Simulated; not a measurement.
# Ca3Hg: one candidate structure

Aim: relax Ca3Hg from this start, BiF3 (D0_3) type (Fm-3m, No. 225), and see where it ends.

Method: DFT PBE, scalar-relativistic, plane waves, PAW.

### Step 1. The starting structure

It takes space group Fm-3m (No. 225, cubic). The conventional cell has a = 8.480 Å, b = 8.480 Å, c = 8.480 Å, α = 90.00°, β = 90.00°, γ = 90.00°. Around Ca (site symmetry m-3m) lie 8 Ca at 3.67 Å. Ca (site symmetry -43m) has 4 Ca at 3.67 Å and 4 Hg at 3.67 Å as nearest neighbours. Around Hg (site symmetry m-3m) lie 8 Ca at 3.67 Å.

Coordinates:

```
Ca Hg
1.0
     0.00000    4.24009    4.24009
     4.24009    0.00000    4.24009
     4.24009    4.24009    0.00000
Ca Hg
3 1
Direct
  0.50000 0.50000 0.50000
  0.25000 0.25000 0.25000
  0.75000 0.75000 0.75000
  0.00000 0.00000 0.00000
```

### Step 2. A first look at the start

Contents of input.yaml:

```yaml
crystal:
  lattice:
    - [0.0, 4.2400868104, 4.2400868104]
    - [4.2400868104, 0.0, 4.2400868104]
    - [4.2400868104, 4.2400868104, 0.0]
  atoms:
    - { symbol: Ca, position: [0.5, 0.5, 0.5] }
    - { symbol: Ca, position: [0.25, 0.25, 0.25] }
    - { symbol: Ca, position: [0.75, 0.75, 0.75] }
    - { symbol: Hg, position: [0.0, 0.0, 0.0] }
basis:
  ecutwfc: 420
kpoints:
  mp_grid: { grid: [4, 4, 4] }
hamiltonian:
  xc: pbe
scf:
  occupations: { method: gaussian, width: 0.1 }
  lower_state_search: "off"
output:
  forces: true
  stress: true
  eigenvalues: true
```

Command:

```
dft run input.yaml --threads 1 --pin off --max-ram 2560MiB --backend cpu --events-out ev --progress --plain --runs-dir out
```

What it wrote, cut to the lines that bear on the results:

```text
Warning: RAYON_NUM_THREADS=1 ignored (pool sized by the plan → 1); use --threads N
[...]
Pseudopotentials: kind: paw
Pseudopotential: Ca, paw, valence charge 10, recommended cutoff 420 eV (normal), Ca.paw
Pseudopotential: Hg, paw, valence charge 20, recommended cutoff 420 eV (normal), Hg.paw
Functional definition: PBE
[...]
Crystal: 4 atoms, lattice volume = 152.459 Å³
Basis set: ecut = 420 eV, 2975 PW (Γ), exchange–correlation on 90×90×90 points (8 copies of the dense FFT grid, shifted against one another)
Bands: 30, of which v1, the nominal top of the filled ones, is band 25 counted from 1 (24 counted from 0)
Symmetry: 48 space group operations
Space group: Fm-3m (ITA 225), of the structure as read, at distance tolerance 5.3e-5 Å
k-points: 8 of 64
[...]
SCF iter   1: F=—  HF=-19264.282083 eV  |F-HF|=—  |Δ(HF+E_count)|=         —  Δρ=1.55e-3  dr2=4.53e-3  ethr=1.77e-3  ⟨swp⟩=7.5  Hψ=1056  notcnv=0
[...]
SCF iter   7: F=-19264.284185 eV  HF=-19264.284185 eV  |F-HF|=9.53e-10  |Δ(HF+E_count)|=   1.64e-8  Δρ=1.86e-6  dr2=3.30e-9  ethr=2.00e-10  ⟨swp⟩=7.9  Hψ=1015  notcnv=0
[...]
SCF converged after 7 iterations
Free energy (F): -19264.284185 eV
[...]
E sigma→0 (E₀):  -19264.252823 eV
Entropy (-TS):   -0.062724 eV (-15.681 meV/atom)
Fermi energy:    6.282174 eV
[...]
--- Forces (eV/Å), atoms counted from 1 ---
  atom   1  Ca     0.00000000    -0.00000000    -0.00000000
  atom   2  Ca     0.00000000     0.00000000     0.00000000
  atom   3  Ca     0.00000000     0.00000000    -0.00000000
  atom   4  Hg    -0.00000000     0.00000000     0.00000000
[...]
--- Stress (GPa, compression-positive) ---
       -2.392885       0.000000      -0.000000
       -0.000000      -2.392885       0.000000
       -0.000000       0.000000      -2.392885
  P = ⅓ Tr σ = -2.3929 GPa (-23.929 kbar)
--- Band table (eV; the first three rows and the last of 8) ---
[...]
```

It took 2.1 s on 1 thread of Arm Neoverse V1, shared host; peak memory 0.37 GiB.

From the probe: pressure -2.4 GPa, largest force 0.00 eV/Å, gap on this mesh none (metal). The gap decides the next run's mesh: 10×10×10 points.

### Step 3. Full relaxation

input.yaml, as its differences from that of step 2:

```diff
@@ -13,3 +13,3 @@
 kpoints:
-  mp_grid: { grid: [4, 4, 4] }
+  mp_grid: { grid: [10, 10, 10] }
 hamiltonian:
@@ -18,3 +18,2 @@
   occupations: { method: gaussian, width: 0.1 }
-  lower_state_search: "off"
 output:
@@ -23 +22,6 @@
   eigenvalues: true
+relax:
+  adjacent_minimum: "off"
+  f_tol: 0.01
+  max_steps: 80
+  cell: { stress_tol: 0.05 }
```

Command:

```
dft run input.yaml --threads 1 --pin off --max-ram 2560MiB --backend cpu --events-out ev --progress --plain --runs-dir out
```

What it wrote:

```text
Warning: RAYON_NUM_THREADS=1 ignored (pool sized by the plan → 1); use --threads N
Engine: dft, aarch64-unknown-linux-gnu
Pseudopotentials: kind: paw
Pseudopotential: Ca, paw, valence charge 10, recommended cutoff 420 eV (normal), Ca.paw
Pseudopotential: Hg, paw, valence charge 20, recommended cutoff 420 eV (normal), Hg.paw
Functional definition: PBE
  parameter kappa = 0.804
  parameter beta = 0.06672455060314922
  exchange = pbe_x(kappa = kappa, mu = beta*pi^2/3)
  correlation = pbe_c(beta = beta)
Crystal: 4 atoms, lattice volume = 152.459 Å³
Basis set: ecut = 420 eV, 2975 PW (Γ), exchange–correlation on 90×90×90 points (8 copies of the dense FFT grid, shifted against one another)
Bands: 30, of which v1, the nominal top of the filled ones, is band 25 counted from 1 (24 counted from 0)
Symmetry: 48 space group operations
Space group: Fm-3m (ITA 225), of the structure as read, at distance tolerance 5.3e-5 Å
k-points: 47 of 1000
Non-local potential: Ca, projectors of the file, l = 0: 3, l = 1: 2, l = 2: 2
Non-local potential: Hg, projectors of the file, l = 0: 3, l = 1: 2, l = 2: 2, l = 3: 1
PAW form: soft (Blöchl's): semilocal exchange-correlation on the pseudo side does not see the compensation charge
PAW one-centre angular grid: Ca, 110 points (default); XC on 64 Gauss nodes
PAW one-centre angular grid: Hg, 590 points (default); XC on 64 Gauss nodes
Initial density: superposition of atomic densities (neutral atoms: chi_scale 0, normalization atom), corrected by the library's trained network
Initial wavefunctions: pseudopotential atomic-orbital guess
Functional: x = pbe(κ = 0.804, μ = 0.2195149727645171), c = pbe(β = 0.06672455060314922)
SCF iter   1: F=—  HF=-19264.455015 eV  |F-HF|=—  |Δ(HF+E_count)|=         —  Δρ=1.60e-3  dr2=4.86e-3  ethr=1.77e-3  ⟨swp⟩=8.7  Hψ=6537  notcnv=0
preconditioner: auto → Kerker (q_TF=auto, 2.266 Å⁻¹)  [metal: Δε(μ)=0.018 eV  Ē_g=5.414 eV  σ=0.100 eV  W_gap=0.10  n_scr=26 (ndim 8)  ℏωp=12.8 eV  f_vac=0.000  D(μ)=4.81/eV (n_scr^D=26)]
SCF iter   2: F=—  HF=-19264.456575 eV  |F-HF|=—  |Δ(HF+E_count)|=   1.56e-3  Δρ=8.71e-4  dr2=1.30e-3  ethr=9.72e-6  ⟨swp⟩=2.1  Hψ=2253  notcnv=0
SCF iter   3: F=—  HF=-19264.457004 eV  |F-HF|=—  |Δ(HF+E_count)|=   4.28e-4  Δρ=2.85e-4  dr2=1.82e-4  ethr=2.60e-6  ⟨swp⟩=2.0  Hψ=1605  notcnv=0
SCF iter   4: F=—  HF=-19264.457055 eV  |F-HF|=—  |Δ(HF+E_count)|=   5.12e-5  Δρ=6.19e-5  dr2=6.57e-6  ethr=3.65e-7  ⟨swp⟩=2.0  Hψ=1598  notcnv=0
SCF iter   5: F=—  HF=-19264.457154 eV  |F-HF|=—  |Δ(HF+E_count)|=   9.95e-5  Δρ=1.56e-5  dr2=3.84e-7  ethr=1.31e-8  ⟨swp⟩=2.7  Hψ=2203  notcnv=0
SCF iter   6: F=-19264.457155 eV  HF=-19264.457155 eV  |F-HF|=1.06e-10  |Δ(HF+E_count)|=   1.61e-7  Δρ=3.45e-6  dr2=2.96e-8  ethr=2.00e-10  ⟨swp⟩=8.5  Hψ=6683  notcnv=0
SCF 1 converged in 6 iterations: F = -19264.457155 eV  dr2 = 2.96e-8
relax step   1: F+E_penalty+E_count = -19264.45715450 eV  Δ(F+E_penalty+E_count) = +0.000e0 eV  max|allowed force component| = 1.156e-17 eV/Å  Δτ_max = 0.0000 Å  P = -2.575 GPa  Ω = 152.459 Å³  (6 SCF iters, dr2 threshold 1.00e-7 eV, accepted)
Crystal: 4 atoms, lattice volume = 141.672 Å³
Basis set: ecut = 420 eV, 2733 PW (Γ), exchange–correlation on 90×90×90 points (8 copies of the dense FFT grid, shifted against one another)
Initial density: handed on by an earlier stage of this run
Initial wavefunctions: those handed on with the density
iter 1 solved again at ethr=2.33e-4 eV; its pass at ethr=3.10e-3 eV (dr2=1.17e-1 eV) is discarded
SCF iter   1: F=—  HF=-19264.641095 eV  |F-HF|=—  |Δ(HF+E_count)|=         —  Δρ=5.59e-3  dr2=1.21e-1  ethr=2.33e-4  ⟨swp⟩=1.0  Hψ=7518  notcnv=0
preconditioner: auto → Kerker (q_TF=auto, 2.294 Å⁻¹)  [metal: Δε(μ)=0.010 eV  Ē_g=5.172 eV  σ=0.100 eV  W_gap=0.06  n_scr=26 (ndim 8)  ℏωp=13.2 eV  f_vac=0.000  D(μ)=4.76/eV (n_scr^D=26)]
SCF iter   2: F=—  HF=-19264.614530 eV  |F-HF|=—  |Δ(HF+E_count)|=   2.66e-2  Δρ=2.52e-3  dr2=2.96e-2  ethr=2.33e-4  ⟨swp⟩=2.0  Hψ=1768  notcnv=0
SCF iter   3: F=—  HF=-19264.606710 eV  |F-HF|=—  |Δ(HF+E_count)|=   7.82e-3  Δρ=8.30e-4  dr2=1.82e-3  ethr=5.91e-5  ⟨swp⟩=2.0  Hψ=2138  notcnv=0  defer=1
SCF iter   4: F=—  HF=-19264.606392 eV  |F-HF|=—  |Δ(HF+E_count)|=   3.18e-4  Δρ=1.76e-4  dr2=4.87e-5  ethr=3.64e-6  ⟨swp⟩=2.0  Hψ=1823  notcnv=0  defer=8
SCF iter   5: F=—  HF=-19264.606504 eV  |F-HF|=—  |Δ(HF+E_count)|=   1.13e-4  Δρ=5.11e-5  dr2=4.96e-6  ethr=9.74e-8  ⟨swp⟩=2.0  Hψ=1830  notcnv=0  defer=7
SCF iter   6: F=—  HF=-19264.606505 eV  |F-HF|=—  |Δ(HF+E_count)|=   4.66e-7  Δρ=1.09e-5  dr2=4.43e-7  ethr=9.92e-9  ⟨swp⟩=3.0  Hψ=2594  notcnv=0  defer=7
SCF iter   7: F=-19264.606505 eV  HF=-19264.606505 eV  |F-HF|=3.21e-8  |Δ(HF+E_count)|=   9.69e-8  Δρ=4.43e-6  dr2=4.83e-8  ethr=8.00e-10  ⟨swp⟩=8.0  Hψ=5935  notcnv=0
SCF 2 converged in 7 iterations: F = -19264.606505 eV  dr2 = 4.83e-8
relax step   2: F+E_penalty+E_count = -19264.60650464 eV  Δ(F+E_penalty+E_count) = -1.494e-1 eV  max|allowed force component| = 2.747e-17 eV/Å  Δτ_max = 0.0000 Å  P = -1.766 GPa  Ω = 141.672 Å³  energy of the carried Pulay correction = +9.430e-4 eV  (7 SCF iters, dr2 threshold 4.00e-7 eV, accepted)
Crystal: 4 atoms, lattice volume = 122.765 Å³
Basis set: ecut = 420 eV, 2421 PW (Γ), exchange–correlation on 90×90×90 points (8 copies of the dense FFT grid, shifted against one another)
iter 1 solved again at ethr=9.68e-4 eV; its pass at ethr=3.10e-3 eV (dr2=4.84e-1 eV) is discarded
SCF iter   1: F=—  HF=-19264.816128 eV  |F-HF|=—  |Δ(HF+E_count)|=         —  Δρ=1.26e-2  dr2=4.97e-1  ethr=9.68e-4  ⟨swp⟩=1.0  Hψ=7672  notcnv=0
preconditioner: auto → Kerker (q_TF=auto, 2.349 Å⁻¹)  [metal: Δε(μ)=0.016 eV  Ē_g=5.120 eV  σ=0.100 eV  W_gap=0.09  n_scr=26 (ndim 8)  ℏωp=14.2 eV  f_vac=0.000  D(μ)=3.34/eV (n_scr^D=14)]
SCF iter   2: F=—  HF=-19264.706858 eV  |F-HF|=—  |Δ(HF+E_count)|=   1.09e-1  Δρ=5.31e-3  dr2=1.03e-1  ethr=9.68e-4  ⟨swp⟩=2.0  Hψ=2068  notcnv=0
SCF iter   3: F=—  HF=-19264.679777 eV  |F-HF|=—  |Δ(HF+E_count)|=   2.71e-2  Δρ=1.91e-3  dr2=7.57e-3  ethr=2.07e-4  ⟨swp⟩=2.0  Hψ=2120  notcnv=0
SCF iter   4: F=—  HF=-19264.678538 eV  |F-HF|=—  |Δ(HF+E_count)|=   1.24e-3  Δρ=3.95e-4  dr2=2.01e-4  ethr=1.51e-5  ⟨swp⟩=2.0  Hψ=1820  notcnv=0  defer=10
SCF iter   5: F=—  HF=-19264.678653 eV  |F-HF|=—  |Δ(HF+E_count)|=   1.16e-4  Δρ=1.09e-4  dr2=1.94e-5  ethr=4.02e-7  ⟨swp⟩=2.0  Hψ=1819  notcnv=0  defer=10
SCF iter   6: F=—  HF=-19264.678655 eV  |F-HF|=—  |Δ(HF+E_count)|=   1.77e-6  Δρ=2.41e-5  dr2=1.39e-6  ethr=3.88e-8  ⟨swp⟩=2.8  Hψ=2402  notcnv=0  defer=9
SCF iter   7: F=-19264.678655 eV  HF=-19264.678655 eV  |F-HF|=1.19e-7  |Δ(HF+E_count)|=   2.39e-7  Δρ=8.97e-6  dr2=1.61e-7  ethr=8.00e-10  ⟨swp⟩=8.3  Hψ=6307  notcnv=0
SCF 3 converged in 7 iterations: F = -19264.678655 eV  dr2 = 1.61e-7
relax step   3: F+E_penalty+E_count = -19264.67865474 eV  Δ(F+E_penalty+E_count) = -7.215e-2 eV  max|allowed force component| = 3.816e-17 eV/Å  Δτ_max = 0.0000 Å  P = +0.917 GPa  Ω = 122.765 Å³  energy of the carried Pulay correction = +2.775e-3 eV  (7 SCF iters, dr2 threshold 4.00e-7 eV, accepted)
Crystal: 4 atoms, lattice volume = 128.632 Å³
Basis set: ecut = 420 eV, 2565 PW (Γ), exchange–correlation on 90×90×90 points (8 copies of the dense FFT grid, shifted against one another)
iter 1 solved again at ethr=1.12e-4 eV; its pass at ethr=3.10e-3 eV (dr2=5.61e-2 eV) is discarded
SCF iter   1: F=—  HF=-19264.708111 eV  |F-HF|=—  |Δ(HF+E_count)|=         —  Δρ=4.13e-3  dr2=5.86e-2  ethr=1.12e-4  ⟨swp⟩=1.0  Hψ=7408  notcnv=0
preconditioner: auto → Kerker (q_TF=auto, 2.331 Å⁻¹)  [metal: Δε(μ)=0.006 eV  Ē_g=5.811 eV  σ=0.100 eV  W_gap=0.04  n_scr=26 (ndim 8)  ℏωp=13.9 eV  f_vac=0.000  D(μ)=3.95/eV (n_scr^D=26)]
SCF iter   2: F=—  HF=-19264.695058 eV  |F-HF|=—  |Δ(HF+E_count)|=   1.31e-2  Δρ=1.88e-3  dr2=1.42e-2  ethr=1.12e-4  ⟨swp⟩=2.0  Hψ=1795  notcnv=0
SCF iter   3: F=—  HF=-19264.691332 eV  |F-HF|=—  |Δ(HF+E_count)|=   3.73e-3  Δρ=6.09e-4  dr2=7.02e-4  ethr=2.85e-5  ⟨swp⟩=2.0  Hψ=1842  notcnv=0
SCF iter   4: F=—  HF=-19264.691245 eV  |F-HF|=—  |Δ(HF+E_count)|=   8.68e-5  Δρ=1.07e-4  dr2=1.63e-5  ethr=1.40e-6  ⟨swp⟩=2.0  Hψ=1972  notcnv=0
SCF iter   5: F=—  HF=-19264.691343 eV  |F-HF|=—  |Δ(HF+E_count)|=   9.74e-5  Δρ=3.03e-5  dr2=1.99e-6  ethr=3.26e-8  ⟨swp⟩=3.0  Hψ=2601  notcnv=0
SCF iter   6: F=-19264.691343 eV  HF=-19264.691343 eV  |F-HF|=7.26e-8  |Δ(HF+E_count)|=   1.48e-7  Δρ=6.56e-6  dr2=1.35e-7  ethr=8.00e-10  ⟨swp⟩=7.8  Hψ=6006  notcnv=0
SCF 4 converged in 6 iterations: F = -19264.691343 eV  dr2 = 1.35e-7
relax step   4: F+E_penalty+E_count = -19264.69134285 eV  Δ(F+E_penalty+E_count) = -1.269e-2 eV  max|allowed force component| = 1.330e-17 eV/Å  Δτ_max = 0.0000 Å  P = -0.148 GPa  Ω = 128.632 Å³  energy of the carried Pulay correction = +2.180e-3 eV  (6 SCF iters, dr2 threshold 4.00e-7 eV, accepted)
Crystal: 4 atoms, lattice volume = 127.786 Å³
Basis set: ecut = 420 eV, 2445 PW (Γ), exchange–correlation on 90×90×90 points (8 copies of the dense FFT grid, shifted against one another)
iter 1 solved again at ethr=1.61e-6 eV; its pass at ethr=3.10e-3 eV (dr2=8.03e-4 eV) is discarded
SCF iter   1: F=—  HF=-19264.692075 eV  |F-HF|=—  |Δ(HF+E_count)|=         —  Δρ=5.80e-4  dr2=1.14e-3  ethr=1.61e-6  ⟨swp⟩=2.5  Hψ=7252  notcnv=0
preconditioner: auto → Kerker (q_TF=auto, 2.333 Å⁻¹)  [metal: Δε(μ)=0.005 eV  Ē_g=5.588 eV  σ=0.100 eV  W_gap=0.03  n_scr=26 (ndim 8)  ℏωp=13.9 eV  f_vac=0.000  D(μ)=3.95/eV (n_scr^D=26)]
SCF iter   2: F=—  HF=-19264.691814 eV  |F-HF|=—  |Δ(HF+E_count)|=   2.61e-4  Δρ=2.57e-4  dr2=2.60e-4  ethr=1.61e-6  ⟨swp⟩=2.0  Hψ=1821  notcnv=0
SCF iter   3: F=—  HF=-19264.691757 eV  |F-HF|=—  |Δ(HF+E_count)|=   5.67e-5  Δρ=8.50e-5  dr2=1.68e-5  ethr=5.20e-7  ⟨swp⟩=2.0  Hψ=1842  notcnv=0
SCF iter   4: F=—  HF=-19264.691844 eV  |F-HF|=—  |Δ(HF+E_count)|=   8.74e-5  Δρ=1.79e-5  dr2=4.07e-7  ethr=3.36e-8  ⟨swp⟩=2.0  Hψ=1832  notcnv=0
SCF iter   5: F=-19264.691844 eV  HF=-19264.691844 eV  |F-HF|=8.04e-9  |Δ(HF+E_count)|=   5.21e-8  Δρ=5.00e-6  dr2=4.25e-8  ethr=1.09e-10  ⟨swp⟩=5.9  Hψ=5522  notcnv=0
SCF 5 converged in 5 iterations: F = -19264.691844 eV  dr2 = 4.25e-8
relax step   5: F+E_penalty+E_count = -19264.69184431 eV  Δ(F+E_penalty+E_count) = -5.015e-4 eV  max|allowed force component| = 3.701e-17 eV/Å  Δτ_max = 0.0000 Å  P = -0.010 GPa  Ω = 127.786 Å³  energy of the carried Pulay correction = +2.264e-3 eV  (5 SCF iters, dr2 threshold 5.44e-8 eV, accepted)
Basis set: ecut = 420 eV, 2445 PW (Γ), exchange–correlation on 80×80×80 points (8 copies of the dense FFT grid, shifted against one another)
Initial wavefunctions: pseudopotential atomic-orbital guess (no wavefunctions were taken with the density)
iter 1 solved again at ethr=2.10e-7 eV; its pass at ethr=3.10e-3 eV (dr2=1.05e-4 eV) is discarded
SCF iter   1: F=—  HF=-19264.689791 eV  |F-HF|=—  |Δ(HF+E_count)|=         —  Δρ=2.39e-4  dr2=1.08e-5  ethr=2.10e-7  ⟨swp⟩=3.5  Hψ=10226  notcnv=0
preconditioner: auto → Kerker (q_TF=auto, 2.333 Å⁻¹)  [metal: Δε(μ)=0.010 eV  Ē_g=5.613 eV  σ=0.100 eV  W_gap=0.06  n_scr=26 (ndim 8)  ℏωp=13.9 eV  f_vac=0.000  D(μ)=3.95/eV (n_scr^D=26)]
SCF iter   2: F=—  HF=-19264.689803 eV  |F-HF|=—  |Δ(HF+E_count)|=   1.24e-5  Δρ=1.22e-4  dr2=2.70e-6  ethr=2.15e-8  ⟨swp⟩=2.0  Hψ=2351  notcnv=0
SCF iter   3: F=—  HF=-19264.689806 eV  |F-HF|=—  |Δ(HF+E_count)|=   2.53e-6  Δρ=1.35e-5  dr2=3.69e-8  ethr=5.40e-9  ⟨swp⟩=2.0  Hψ=2553  notcnv=0
SCF iter   4: F=—  HF=-19264.689806 eV  |F-HF|=—  |Δ(HF+E_count)|=   5.88e-8  Δρ=1.41e-6  dr2=1.70e-9  ethr=7.38e-11  ⟨swp⟩=2.0  Hψ=2546  notcnv=0
SCF iter   5: F=—  HF=-19264.689806 eV  |F-HF|=—  |Δ(HF+E_count)|=  6.80e-10  Δρ=2.34e-7  dr2=1.32e-10  ethr=3.40e-12  ⟨swp⟩=2.0  Hψ=2548  notcnv=0
SCF iter   6: F=-19264.689806 eV  HF=-19264.689806 eV  |F-HF|=7.28e-12  |Δ(HF+E_count)|=  7.28e-12  Δρ=5.87e-8  dr2=8.84e-12  ethr=1.00e-12  ⟨swp⟩=5.1  Hψ=4393  notcnv=0
SCF 6 converged in 6 iterations: F = -19264.689806 eV  dr2 = 8.84e-12
relax step   6: F+E_penalty+E_count = -19264.68980570 eV  Δ(F+E_penalty+E_count) = +2.039e-3 eV  max|allowed force component| = 3.701e-17 eV/Å  Δτ_max = 0.0000 Å  P = -0.016 GPa  Ω = 127.786 Å³  stress off target by 1.62e-2 GPa  SCF on the basis re-selected at this cell (its energy is not comparable with the rows above)  (6 SCF iters)
basis re-selected at this cell: Δ(F+E_penalty+E_count) = +2.039e-3 eV, ΔP = -0.007 GPa vs the last step (what re-selecting the basis moved, of the pressure what is left beyond the Pulay correction that the steps carried, after the strain that the cell walked since its last selection, with what the two solves' SCF thresholds leave and, on support functions, any second-order correction that the steps lacked; it is no measure of the basis error at this ecutwfc). The dense FFT grid was sized anew with the basis: this SCF ran on 40×40×40 points, the steps before it on 45×45×45, so part of this shift can come from that change (see relax.cell in the input reference). This SCF's stress stands 1.62e-2 GPa from its target on what of the cell is left free (relax.cell.stress_tol is 5.00e-2 GPa) and its largest allowed force component is 3.70e-17 eV/Å (relax.f_tol is 1.00e-2 eV/Å): within both
SCF converged after 6 iterations
Free energy (F): -19264.689806 eV
Harris-Foulkes:  -19264.689806 eV  (|F-HF|=7.28e-12)
Internal energy: -19264.670062 eV  (E = F + TS)
E sigma→0 (E₀):  -19264.679934 eV
Entropy (-TS):   -0.019743 eV (-4.936 meV/atom)
Fermi energy:    7.907685 eV
--- Per-component energies (eV) ---
  E_band       = -954.473906
  E_kinetic    = 1433.441902
  E_local      = -5688.757686  (includes V_loc(G=0)·N_el)
  E_nonlocal   = 261.561117
  E_hartree    = 2222.998291
  E_xc         = -630.877762
  E_vxc        = -774.178038  (∫ρ·V_xc dr)
  E_paw        = -12517.708227  (= ΣΔE_a)
  E_vpaw       = -632.538675  (= ΣTr[D̂ρ^β])
  E_aug_tail   = 0.000913  (compensation charges beyond the density's cutoff)
  E_ewald      = -4345.328610
  E_smearing   = -0.019743  (= −TS)
  E_closure    = 0.000000  (closes the sum)
  Σ components = -19264.689806   (vs F -19264.689806, Δ=0.00e0)
--- Forces (eV/Å), atoms counted from 1 ---
  atom   1  Ca     0.00000000    -0.00000000     0.00000000
  atom   2  Ca     0.00000000    -0.00000000    -0.00000000
  atom   3  Ca     0.00000000    -0.00000000     0.00000000
  atom   4  Hg    -0.00000000     0.00000000    -0.00000000
  max |Σ_I F_I| component: 2.78e-17 eV/Å
--- Stress (GPa, compression-positive) ---
       -0.016196       0.000000      -0.000000
        0.000000      -0.016196      -0.000000
        0.000000      -0.000000      -0.016196
  P = ⅓ Tr σ = -0.0162 GPa (-0.162 kbar)
--- Band table (eV; the first three rows and the last of 47) ---
  k-point 0: bands = ["-106.8783", "-55.2822", "-55.2822", "-55.2822", "-34.0352", "-33.7230", "-33.7156", "-15.0774", "-15.0774", "-15.0774", "-14.7592", "-14.7592", "-14.7592", "-14.6880", "-14.6880", "-14.6880", "1.3308", "1.3308", "1.3308", "1.3621", "1.3621", "2.1624", "7.9322", "7.9322", "7.9322", "8.5342", "8.5342", "8.8488", "9.1192", "9.1192"]
  k-point 1: bands = ["-106.8783", "-55.2822", "-55.2822", "-55.2822", "-34.0350", "-33.7230", "-33.7159", "-15.0786", "-15.0786", "-15.0779", "-14.7572", "-14.7572", "-14.7547", "-14.6925", "-14.6890", "-14.6890", "1.3292", "1.3318", "1.3318", "1.3637", "1.3637", "2.2329", "7.4516", "7.8972", "7.8972", "8.6033", "8.6033", "9.0391", "9.1172", "9.1172"]
  k-point 2: bands = ["-106.8783", "-55.2822", "-55.2822", "-55.2822", "-34.0344", "-33.7228", "-33.7166", "-15.0814", "-15.0814", "-15.0787", "-14.7517", "-14.7517", "-14.7434", "-14.7043", "-14.6917", "-14.6917", "1.3244", "1.3342", "1.3342", "1.3682", "1.3682", "2.4368", "6.7297", "7.8271", "7.8271", "8.7642", "8.7642", "8.8809", "9.1214", "9.1214"]
  k-point 46: bands = ["-106.8783", "-55.2822", "-55.2822", "-55.2822", "-34.0322", "-33.7214", "-33.7203", "-15.1035", "-15.0872", "-15.0735", "-14.7693", "-14.7216", "-14.7136", "-14.7094", "-14.7022", "-14.7004", "1.3098", "1.3305", "1.3527", "1.3543", "1.3896", "3.5005", "6.1164", "6.5939", "6.6989", "8.5381", "8.8658", "9.0803", "9.5504", "9.6692"]
--- Relaxed structure (5 steps of the walk, 5 accepted, 1 SCFs on fresh bases) ---
  F+E_penalty+E_count = -19264.68980570 eV   max|allowed force component| = 3.701e-17 eV/Å   (the final SCF, on the basis selected at the relaxed cell)
  cell:  # Å, volume = 127.7857 Å³
    - [-2.803250885156725e-33, 3.997766961995603, 3.9977669619956027]
    - [3.9977669619956027, -1.2611044629576483e-33, 3.9977669619956027]
    - [3.9977669619956027, 3.997766961995603, -5.230717852519378e-34]
  atoms:
    - { symbol: Ca, position: [0.5000000000000001, 0.4999999999999999, 0.5] }
    - { symbol: Ca, position: [0.25000000000000006, 0.24999999999999994, 0.25] }
    - { symbol: Ca, position: [0.7500000000000001, 0.7499999999999999, 0.75] }
    - { symbol: Hg, position: [-2.1977597864604927e-34, 2.4177723377423286e-34, 3.6952645709917005e-34] }
```

It took 58 s on 1 thread of Arm Neoverse V1, shared host; peak memory 0.5 GiB.

Step by step:

| step | E - E(step 1) (eV/cell) | largest force component (eV/Å) | pressure (GPa) | volume (Å³) |
| --- | --- | --- | --- | --- |
| 1 | 0.0000 | 0.0000 | -2.58 | 152.46 |
| 2 | -0.1493 | 0.0000 | -1.77 | 141.67 |
| 3 | -0.2215 | 0.0000 | 0.92 | 122.77 |
| 4 | -0.2342 | 0.0000 | -0.15 | 128.63 |
| 5 | -0.2347 | 0.0000 | -0.01 | 127.79 |
| 6 | -0.2327 | 0.0000 | -0.02 | 127.79 |

Step 1 is the start. Step 6 repeats the geometry before it on a plane-wave basis chosen anew for that cell, so its energy need not be comparable with the rows above.

Lengths and angles in the start's conventional setting:

|  | before | after | change |
| --- | --- | --- | --- |
| a (Å) | 8.480 | 7.996 | -5.7 % |
| b (Å) | 8.480 | 7.996 | -5.7 % |
| c (Å) | 8.480 | 7.996 | -5.7 % |
| volume (Å³/atom) | 38.11 | 31.95 | -16.2 % |
| shortest distance (Å) | 3.672 | 3.462 | -5.7 % |
| space group (0.01 Å) | Fm-3m | Fm-3m | same |

The run keeps the 48 symmetry operations of the start, so it could not have lowered the symmetry.

[end of part 1 of 2]
